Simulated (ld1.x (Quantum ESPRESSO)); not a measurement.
# Pseudopotential generation for Pr: PAW, PBE

Task: generate the file, and judge it by its errors in other configurations, its logarithmic derivatives, its ghosts and its cutoff.

Method: ld1.x (Quantum ESPRESSO) 7.5, PBE, scalar-relativistic.

### Step 1. Settings

The settings as typed:

- element: praseodymium (Pr, Z = 59)
- type: PAW
- frozen core: [Kr]
- valence charge: 23
- reference configuration: 4d10 4f2 5s2 5p6 5d1 6s2 6p0
- partial waves: 5s (bound): rcut 2.15, rcutus 2.55 bohr; 6s (bound): rcut 2.15, rcutus 2.55 bohr; 5p (bound): rcut 2.50, rcutus 3.30 bohr; 6p (bound, empty): rcut 2.50, rcutus 3.30 bohr; 4d (bound): rcut 1.25, rcutus 1.40 bohr; 5d (bound): rcut 1.25, rcutus 1.40 bohr; 4f (bound): rcut 1.20, rcutus 1.45 bohr; 4f channel at 0.95 Ry: rcut 1.20, rcutus 1.45 bohr
- local potential: all-electron potential smoothed inside 2.95 bohr (lloc = -1)
- core correction: Bessel-smoothed model core, default radius (core density twice the valence density)
- augmentation charge: BESSEL, radius 1.00 bohr

The outer shells as boxes (Hund's rule for the drawing; the calculation is spin-unpolarised):

```
[Kr] core
4d [↑↓][↑↓][↑↓][↑↓][↑↓]
4f [↑ ][↑ ][  ][  ][  ][  ][  ]
5s [↑↓]
5p [↑↓][↑↓][↑↓]
5d [↑ ][  ][  ][  ][  ]
6s [↑↓]
6p [  ][  ][  ]
```

The nodes and maxima of the atom's own shells, from an earlier all-electron run, set the scale for the radii.

All-electron outer shells of the reference configuration (PBE, scalar-relativistic, ld1.x):

```json
{"shell": "4s", "level (eV)": "-295.36", "outermost node (bohr)": "0.32", "outermost maximum (bohr)": "0.58"}
{"shell": "4p", "level (eV)": "-221.93", "outermost node (bohr)": "0.32", "outermost maximum (bohr)": "0.60"}
{"shell": "4d", "level (eV)": "-116.88", "outermost node (bohr)": "0.30", "outermost maximum (bohr)": "0.64"}
{"shell": "5s", "level (eV)": "-42.17", "outermost node (bohr)": "0.73", "outermost maximum (bohr)": "1.33"}
{"shell": "5p", "level (eV)": "-23.97", "outermost node (bohr)": "0.79", "outermost maximum (bohr)": "1.51"}
{"shell": "4f", "level (eV)": "-6.22", "outermost node (bohr)": "–", "outermost maximum (bohr)": "0.68"}
{"shell": "6s", "level (eV)": "-3.81", "outermost node (bohr)": "1.78", "outermost maximum (bohr)": "3.66"}
{"shell": "5d", "level (eV)": "-3.00", "outermost node (bohr)": "0.90", "outermost maximum (bohr)": "2.11"}
{"shell": "6p", "level (eV)": "-1.34", "outermost node (bohr)": "2.11", "outermost maximum (bohr)": "4.82"}
```

### Step 2. Generation

Pr.in

```
 &input
   title='Pr', zed=59., rel=1, dft='PBE', iswitch=3,
   config='[Xe] 4f2 5d1 6s2 6p0',
   nld=4, rlderiv=3.60, eminld=-11.0, emaxld=5.0, deld=0.04
 /
 &inputp
   pseudotype=3, lpaw=.true., tm=.true., lloc=-1, rcloc=2.95,
   nlcc=.true., new_core_ps=.true.,
   which_augfun='BESSEL', rmatch_augfun=1.00,
   file_pseudopw='Pr.UPF', file_wfcaegen='ae.wfc', file_wfcncgen='nc.wfc', file_beta='beta', file_chi='chi', file_wfcusgen='us.wfc'
 /
8
5S  1  0   2.00   0.00  2.15  2.55  0.0
6S  2  0   2.00   0.00  2.15  2.55  0.0
5P  2  1   6.00   0.00  2.50  3.30  0.0
6P  3  1   0.00   0.00  2.50  3.30  0.0
4D  3  2  10.00   0.00  1.25  1.40  0.0
5D  4  2   1.00   0.00  1.25  1.40  0.0
4F  4  3   2.00   0.00  1.20  1.45  0.0
4F  4  3   0.00   0.95  1.20  1.45  0.0
 &test
   configts(1)='4d10 4f2 5s2 5p6 5d1 6s2 6p0'
 /
```

On the command line:

```console
ld1.x < Pr.in > Pr.out
```

What the program wrote to Pr.out (without the banner and most projector matrices):

```text
     Program LD1 v.7.5
     --------------------------- All-electron run ----------------------------

     Pr
     scalar relativistic calculation

     atomic number is 59.00
     dft =PBE   lsd =0 sic =0 latt =0  beta=0.20 tr2=1.0E-14
     Exchange-correlation= PBE
                           (   1   4   3   4   0   0   0)
     mesh =1255 r(mesh) =  99.23220 a.u. xmin = -7.00 dx = 0.01250
     1 Ry =  13.60569312 eV, c = 137.03599908

     n l     nl                  e(Ry)          e(Ha)          e(eV)
     1 0     1S 1( 2.00)     -3073.9683     -1536.9842    -41823.4695
     2 0     2S 1( 2.00)      -494.9273      -247.4636     -6733.8284
     2 1     2P 1( 6.00)      -442.8682      -221.4341     -6025.5284
     3 0     3S 1( 2.00)      -107.2161       -53.6080     -1458.7493
     3 1     3P 1( 6.00)       -90.7309       -45.3654     -1234.4562
     4 0     4S 1( 2.00)       -21.7085       -10.8542      -295.3588
     4 1     4P 1( 6.00)       -16.3116        -8.1558      -221.9301
     3 2     3D 1(10.00)       -67.5931       -33.7966      -919.6515
     5 0     5S 1( 2.00)        -3.0993        -1.5496       -42.1678
     5 1     5P 1( 6.00)        -1.7619        -0.8810       -23.9724
     4 2     4D 1(10.00)        -8.5902        -4.2951      -116.8757
     4 3     4F 1( 2.00)        -0.4568        -0.2284        -6.2157
     5 2     5D 1( 1.00)        -0.2205        -0.1102        -2.9999
     6 0     6S 1( 2.00)        -0.2798        -0.1399        -3.8070
     6 1     6P 1( 0.00)        -0.0988        -0.0494        -1.3448

     final scf error:  9.1E-15 reached in  36 iterations

     Etot =  -18474.584738 Ry,   -9237.292369 Ha, -251359.530519 eV

     Ekin =   19622.749488 Ry,    9811.374744 Ha,  266981.107766 eV
     Encl =  -44797.600851 Ry,  -22398.800426 Ha, -609502.409827 eV
     Eh   =    7131.139423 Ry,    3565.569712 Ha,   97024.094610 eV
     Exc  =    -430.872798 Ry,    -215.436399 Ha,   -5862.323068 eV

     normalization and overlap integrals

     s(1S/1S) =  1.000000  <r> =   0.0241  <r2> =    0.0008  r(max) =   0.0153
     s(2S/2S) =  1.000000  <r> =   0.1031  <r2> =    0.0125  r(max) =   0.0872
     s(2P/2P) =  1.000000  <r> =   0.0906  <r2> =    0.0100  r(max) =   0.0705
     s(3S/3S) =  1.000000  <r> =   0.2724  <r2> =    0.0847  r(max) =   0.2491
     s(3P/3P) =  1.000000  <r> =   0.2705  <r2> =    0.0848  r(max) =   0.2429
     s(4S/4S) =  1.000000  <r> =   0.6214  <r2> =    0.4355  r(max) =   0.5755
     s(4P/4P) =  1.000000  <r> =   0.6577  <r2> =    0.4916  r(max) =   0.6050
     s(3D/3D) =  1.000000  <r> =   0.2475  <r2> =    0.0722  r(max) =   0.2014
     s(5S/5S) =  1.000000  <r> =   1.4815  <r2> =    2.4656  r(max) =   1.3297
     s(5P/5P) =  1.000000  <r> =   1.7199  <r2> =    3.3545  r(max) =   1.5068
     s(4D/4D) =  1.000000  <r> =   0.7229  <r2> =    0.6059  r(max) =   0.6360
     s(4F/4F) =  1.000000  <r> =   1.0472  <r2> =    1.4535  r(max) =   0.6770
     s(5D/5D) =  1.000000  <r> =   2.9168  <r2> =   10.3432  r(max) =   2.1116
     s(6S/6S) =  1.000000  <r> =   4.2800  <r2> =   20.7596  r(max) =   3.6600
     s(6P/6P) =  1.000000  <r> =   5.8665  <r2> =   39.5282  r(max) =   4.8185

     ------------------------ End of All-electron run ------------------------

     --------------------- Generating PAW atomic setup --------------------

      Generating local potential from pseudized AE potential:
      Matching radius rcloc =   2.9500

      Local pseudo, rcloc= 2.923 Estimated cut-off energy=     2.91 Ry

      Computing core charge for nlcc:

       r > 0.44 : true rho core
      Core charge pseudized with two Bessel functions
      Integrated core pseudo-charge :  20.11
      Wfc-us  5S rcutus= 2.579  Estimated cut-off energy=     8.51 Ry
      Wfc-us  6S rcutus= 2.579  Estimated cut-off energy=    17.27 Ry
      Wfc-us  5P rcutus= 3.312  Estimated cut-off energy=     8.08 Ry
      Wfc-us  6P rcutus= 3.312  Estimated cut-off energy=    15.14 Ry
      Wfc-us  4D rcutus= 1.415  Estimated cut-off energy=    62.52 Ry
      Wfc-us  5D rcutus= 1.415  Estimated cut-off energy=    51.37 Ry
      Wfc-us  4F rcutus= 1.451  Estimated cut-off energy=    75.08 Ry
      Wfc-us  4F rcutus= 1.451  Estimated cut-off energy=   106.00 Ry

     Required augmentation: BESSEL   radius:    1.000000
     Suggested rho cutoff for augmentation: 151.55 Ry

     Estimated PAW energy = -846.283660 Ryd

     The PAW screened D coefficients
     1.26651     1.41955     0.00000     0.00000     0.00000     0.00000
     0.00000     0.00000
     1.41955     0.70012     0.00000     0.00000     0.00000     0.00000
     0.00000     0.00000
     0.00000     0.00000    -1.11756     0.38421     0.00000     0.00000
     0.00000     0.00000
     0.00000     0.00000     0.38421     0.13329     0.00000     0.00000
     0.00000     0.00000
     0.00000     0.00000     0.00000     0.00000   -11.41019    -0.28782
     0.00000     0.00000
     0.00000     0.00000     0.00000     0.00000    -0.28782    -0.16923
     0.00000     0.00000
     0.00000     0.00000     0.00000     0.00000     0.00000     0.00000
    -4.43114    -2.29237
     0.00000     0.00000     0.00000     0.00000     0.00000     0.00000
    -2.29237    -1.46252

     The PAW descreened D coefficients (US)
    -3.24093    -4.24488     0.00000     0.00000     0.00000     0.00000
     0.00000     0.00000
    -4.24488    -3.05796     0.00000     0.00000     0.00000     0.00000
     0.00000     0.00000
     0.00000     0.00000    11.66029    -5.89624     0.00000     0.00000
     0.00000     0.00000
     0.00000     0.00000    -5.89624    -9.01637     0.00000     0.00000
     0.00000     0.00000
     0.00000     0.00000     0.00000     0.00000    -1.83089     1.59997
     0.00000     0.00000
     0.00000     0.00000     0.00000     0.00000     1.59997     0.15840
     0.00000     0.00000
     0.00000     0.00000     0.00000     0.00000     0.00000     0.00000
     2.33172     1.61353
     0.00000     0.00000     0.00000     0.00000     0.00000     0.00000
     1.61353     0.89903

     ------------------- End of pseudopotential generation -------------------

     [... the all-electron block is printed once more ...]


     Computing logarithmic derivative in   3.59208

       Warning: n=3, l=2 expected 0 nodes, found 1
       Setting wfc to zero for this iteration
       (This warning will only be printed once per wavefunction)

     Computing logarithmic derivative in   3.59208
     Computing the partial wave expansion
     R is outside the sphere for l=    0 j= 0.00
     R is outside the sphere for l=    0 j= 0.00
     R is outside the sphere for l=    1 j= 0.00
     R is outside the sphere for l=    1 j= 0.00
     R is outside the sphere for l=    2 j= 0.00
     R is outside the sphere for l=    2 j= 0.00
     R is outside the sphere for l=    3 j= 0.00
     R is outside the sphere for l=    3 j= 0.00

     ---------------------- Testing the pseudopotential ----------------------

     Pr
     scalar relativistic calculation

     atomic number is 59.00   valence charge is 23.00
     dft = SLA  PW   PBX  PBC   lsd =0 sic =0 latt =0  beta=0.20 tr2=1.0E-14
     mesh =1255 r(mesh) =  99.23220 xmin = -7.00 dx = 0.01250

     n l     nl             e AE (Ry)        e PS (Ry)    De AE-PS (Ry)
     3 2     4D   1(10.00)       -8.59021       -8.58996       -0.00024
     4 3     4F   1( 2.00)       -0.45685       -0.45666       -0.00018
     1 0     5S   1( 2.00)       -3.09928       -3.09922       -0.00006
     2 1     5P   1( 6.00)       -1.76194       -1.76181       -0.00012
     4 2     5D   1( 1.00)       -0.22049       -0.22046       -0.00003
     2 0     6S   1( 2.00)       -0.27981       -0.27981        0.00000
     3 1     6P   1( 0.00)       -0.09884       -0.09887        0.00004

     eps = 7.4E-15  iter = 25

     Etot =  -18474.584738 Ry,   -9237.292369 Ha, -251359.530519 eV
     Etotps =  -846.283658 Ry,    -423.141829 Ha,  -11514.275746 eV

     Ekin =     712.790533 Ry,     356.395267 Ha,    9698.009256 eV
     Encl =   -1501.374976 Ry,    -750.687488 Ha,  -20427.247185 eV
     Ehrt =     373.174162 Ry,     186.587081 Ha,    5077.293132 eV
     Ecxc =    -430.873377 Ry,    -215.436689 Ha,   -5862.330949 eV
     (Ecc =     -88.995973 Ry,     -44.497987 Ha,   -1210.851901 eV)

     ---------------------- End of pseudopotential test ----------------------
```

It took 4.7 s on 1 thread, shared host. This counts the later configuration tests of the new file too.

Partial waves on a coarse radial grid (AE all-electron, PS pseudo):

| r (bohr) | 6p AE | 6p PS | 6s AE | 6s PS |
| --- | --- | --- | --- | --- |
| 0.165 | 0.0678 | 0.0269 | 0.0896 | 0.2052 |
| 0.330 | -0.0207 | 0.1033 | -0.0362 | 0.3870 |
| 0.495 | -0.1136 | 0.2165 | -0.1621 | 0.5257 |
| 0.660 | -0.0666 | 0.3482 | -0.0559 | 0.6081 |
| 0.825 | 0.0347 | 0.4771 | 0.1089 | 0.6291 |
| 0.990 | 0.1238 | 0.5830 | 0.2226 | 0.5923 |
| 1.155 | 0.1772 | 0.6495 | 0.2606 | 0.5080 |
| 1.320 | 0.1940 | 0.6671 | 0.2351 | 0.3909 |
| 1.485 | 0.1810 | 0.6339 | 0.1670 | 0.2572 |
| 1.650 | 0.1468 | 0.5553 | 0.0757 | 0.1215 |
| 1.815 | 0.0994 | 0.4430 | -0.0240 | -0.0055 |
| 1.980 | 0.0448 | 0.3116 | -0.1220 | -0.1174 |
| 2.145 | -0.0123 | 0.1764 | -0.2124 | -0.2127 |
| 2.310 | -0.0690 | 0.0503 | -0.2921 | -0.2927 |
| 2.475 | -0.1233 | -0.0578 | -0.3599 | -0.3600 |
| 2.640 | -0.1740 | -0.1445 | -0.4158 | -0.4158 |
| 2.805 | -0.2206 | -0.2107 | -0.4605 | -0.4605 |
| 2.970 | -0.2627 | -0.2608 | -0.4950 | -0.4950 |
| 3.135 | -0.3003 | -0.3002 | -0.5204 | -0.5204 |
| 3.300 | -0.3335 | -0.3335 | -0.5377 | -0.5377 |
| 3.465 | -0.3624 | -0.3624 | -0.5481 | -0.5481 |
| 3.630 | -0.3871 | -0.3871 | -0.5523 | -0.5523 |
| 3.795 | -0.4078 | -0.4078 | -0.5513 | -0.5513 |
| 3.960 | -0.4247 | -0.4247 | -0.5457 | -0.5457 |
| 4.125 | -0.4380 | -0.4380 | -0.5364 | -0.5364 |
| 4.290 | -0.4481 | -0.4481 | -0.5239 | -0.5239 |

### Step 3. Transferability test

Pr.test.in

```
 &input
   title='Pr', zed=59., rel=1, dft='PBE', iswitch=2,
   config='[Xe] 4f2 5d1 6s2 6p0'
 /
 &test
   file_pseudo='Pr.UPF', nconf=8,
   configts(1)='4d10 4f2 5s2 5p6 5d1 6s2 6p0',
   configts(2)='4d10 4f3 5s2 5p6 5d0 6s2 6p0',
   configts(3)='4d10 4f3 5s2 5p6 5d0 6s1 6p0',
   configts(4)='4d10 4f3 5s2 5p6 5d0 6s0 6p0',
   configts(5)='4d10 4f2 5s2 5p6 5d1 6s1 6p0',
   configts(6)='4d10 4f1 5s2 5p6 5d0 6s0 6p0',
   configts(7)='4d10 4f2 5s2 5p6 5d0 6s0 6p0',
   configts(8)='4d10 4f3 5s2 5p6 5d0.5 6s1.5 6p0'
 /
```

On the command line:

```console
ld1.x < Pr.test.in > Pr.test.out
```

Pr.test.out, the pseudopotential blocks, each with the warnings that came before it:

```text
     Warning: n=3, l=2 expected 0 nodes, found 1
     ---------------------- Testing the pseudopotential ----------------------

     Pr
     scalar relativistic calculation

     atomic number is 59.00   valence charge is 23.00
     dft =SLA  PW   PBX  PBC   lsd =0 sic =0 latt =0  beta=0.20 tr2=1.0E-14
     mesh =1255 r(mesh) =  99.23220 xmin = -7.00 dx = 0.01250

     n l     nl             e AE (Ry)        e PS (Ry)    De AE-PS (Ry)
     3 2     4D   1(10.00)       -8.59021       -8.58996       -0.00024
     4 3     4F   1( 2.00)       -0.45685       -0.45666       -0.00018
     1 0     5S   1( 2.00)       -3.09928       -3.09922       -0.00006
     2 1     5P   1( 6.00)       -1.76194       -1.76181       -0.00012
     4 2     5D   1( 1.00)       -0.22049       -0.22046       -0.00003
     2 0     6S   1( 2.00)       -0.27981       -0.27981        0.00000
     3 1     6P   1( 0.00)       -0.09884       -0.09887        0.00004

     eps = 8.1E-15  iter = 25

     Etot =  -18474.584738 Ry,   -9237.292369 Ha, -251359.530519 eV
     Etotps =  -846.283658 Ry,    -423.141829 Ha,  -11514.275742 eV

     Ekin =     712.790533 Ry,     356.395266 Ha,    9698.009249 eV
     Encl =   -1501.374974 Ry,    -750.687487 Ha,  -20427.247163 eV
     Ehrt =     373.174161 Ry,     186.587081 Ha,    5077.293118 eV
     Ecxc =    -430.873377 Ry,    -215.436689 Ha,   -5862.330947 eV
     (Ecc =     -88.995973 Ry,     -44.497987 Ha,   -1210.851901 eV)

     ---------------------- End of pseudopotential test ----------------------
```

7 tests gave no usable energy difference (4d10 4f3 5s2 5p6 5d0 6s2 6p0; 4d10 4f3 5s2 5p6 5d0 6s1 6p0; 4d10 4f3 5s2 5p6 5d0 6s0 6p0; 4d10 4f2 5s2 5p6 5d1 6s1 6p0; others); the test run stopped with "negative rho".

### Step 4. Logarithmic derivatives

Taken from the files of the generation run. The phase is arctan(r·u′/u) with u = r·R, unwrapped, with energies in Ry. A pole is an energy at which the radial function vanishes at the test radius. The pseudo phase is shifted by a multiple of π to meet the all-electron one at the reference energy. Levels narrower than the energy grid can be missing from the poles. Left out: p, where the overlap operator is not positive , so their phases aren't trusted. The last column is the largest difference on the grid between −1 and +1 Ry.

```tsv
channel	radius (bohr)	reference (Ry)	poles AE	poles PS	window around the reference with phases within 0.05 rad (Ry)	largest difference near zero (rad)
s	3.59	-0.28	-3.10, 1.18	-3.10, 1.19	below 3.0	0.001
d	3.59	-0.22	0.15, 3.71	0.15, 4.06	below 1.2	0.017
f	3.59	-0.46	-0.46, 2.20	-0.46, 2.21	below 3.5	0.002
```

Phases (rad) along the scan:

| E (Ry) | d AE | d PS | s AE | s PS |
| --- | --- | --- | --- | --- |
| -11.00 | 1.486 | 1.486 | 1.484 | 1.484 |
| -10.52 | 1.484 | 1.484 | 1.482 | 1.482 |
| -10.04 | 1.482 | 1.482 | 1.480 | 1.480 |
| -9.56 | 1.480 | 1.480 | 1.477 | 1.477 |
| -9.08 | 1.478 | 1.478 | 1.475 | 1.475 |
| -8.60 | 1.475 | 1.475 | 1.472 | 1.472 |
| -8.12 | 1.472 | 1.472 | 1.469 | 1.469 |
| -7.64 | 1.469 | 1.469 | 1.465 | 1.465 |
| -7.16 | 1.466 | 1.466 | 1.461 | 1.461 |
| -6.68 | 1.462 | 1.462 | 1.457 | 1.457 |
| -6.20 | 1.458 | 1.458 | 1.452 | 1.452 |
| -5.72 | 1.453 | 1.453 | 1.446 | 1.446 |
| -5.24 | 1.447 | 1.447 | 1.440 | 1.440 |
| -4.76 | 1.441 | 1.441 | 1.432 | 1.432 |
| -4.28 | 1.433 | 1.433 | 1.422 | 1.422 |
| -3.80 | 1.425 | 1.425 | 1.409 | 1.409 |
| -3.32 | 1.414 | 1.414 | 1.381 | 1.381 |
| -2.84 | 1.400 | 1.400 | -1.741 | -1.741 |
| -2.36 | 1.381 | 1.381 | -1.775 | -1.775 |
| -1.88 | 1.355 | 1.355 | -1.814 | -1.814 |
| -1.40 | 1.310 | 1.311 | -1.876 | -1.876 |
| -0.92 | 1.214 | 1.214 | -2.010 | -2.010 |
| -0.44 | 0.658 | 0.660 | -2.509 | -2.509 |
| 0.04 | -1.489 | -1.488 | -4.098 | -4.098 |
| 0.52 | -1.729 | -1.725 | -4.545 | -4.544 |
| 1.00 | -1.918 | -1.901 | -4.680 | -4.679 |
| 1.48 | -2.499 | -2.368 | -4.757 | -4.755 |
| 1.96 | -4.088 | -3.914 | -4.823 | -4.820 |
| 2.44 | -4.489 | -4.434 | -4.908 | -4.899 |
| 2.92 | -4.614 | -4.580 | -5.079 | -5.046 |
| 3.40 | -4.680 | -4.652 | -5.805 | -5.564 |
| 3.88 | -4.728 | -4.698 | -7.311 | -7.133 |
| 4.36 | -4.771 | -4.734 | -7.624 | -7.571 |
| 4.84 | -4.821 | -4.768 | -7.728 | -7.699 |

### Step 5. Cutoff and ghost test in a Bessel basis

A separate test, outside the generator: the pseudo-atom's Hamiltonian at the reference potential is diagonalised in spherical Bessel functions j_l(qr) that vanish at 20 bohr, with q² up to the cutoff.

No cutoffs are read. The overlap operator is not positive in p (lowest eigenvalue -44.147), so the test is not defined there. The ghost test is not conclusive.

### Step 6. Summary of results

```
                                                quantity                        value
                                                 cutoffs               not determined
                                            bound ghosts               not determined
                                     configuration tests  no usable energy difference
largest phase difference near zero energy, channels read                    0.017 rad
         lowest eigenvalue of the overlap (Bessel basis)                  -44.147 (p)
```

**Reading.** The overlap operator is not positive definite in p, so a plane-wave run would break down once the basis is large enough. The test run broke off, so later configurations gave nothing; no test gave an energy difference. No cutoffs are read. Ghosts could not be judged. Near zero energy the phases of the channels with partial waves that could be evaluated agree within 0.017 rad.
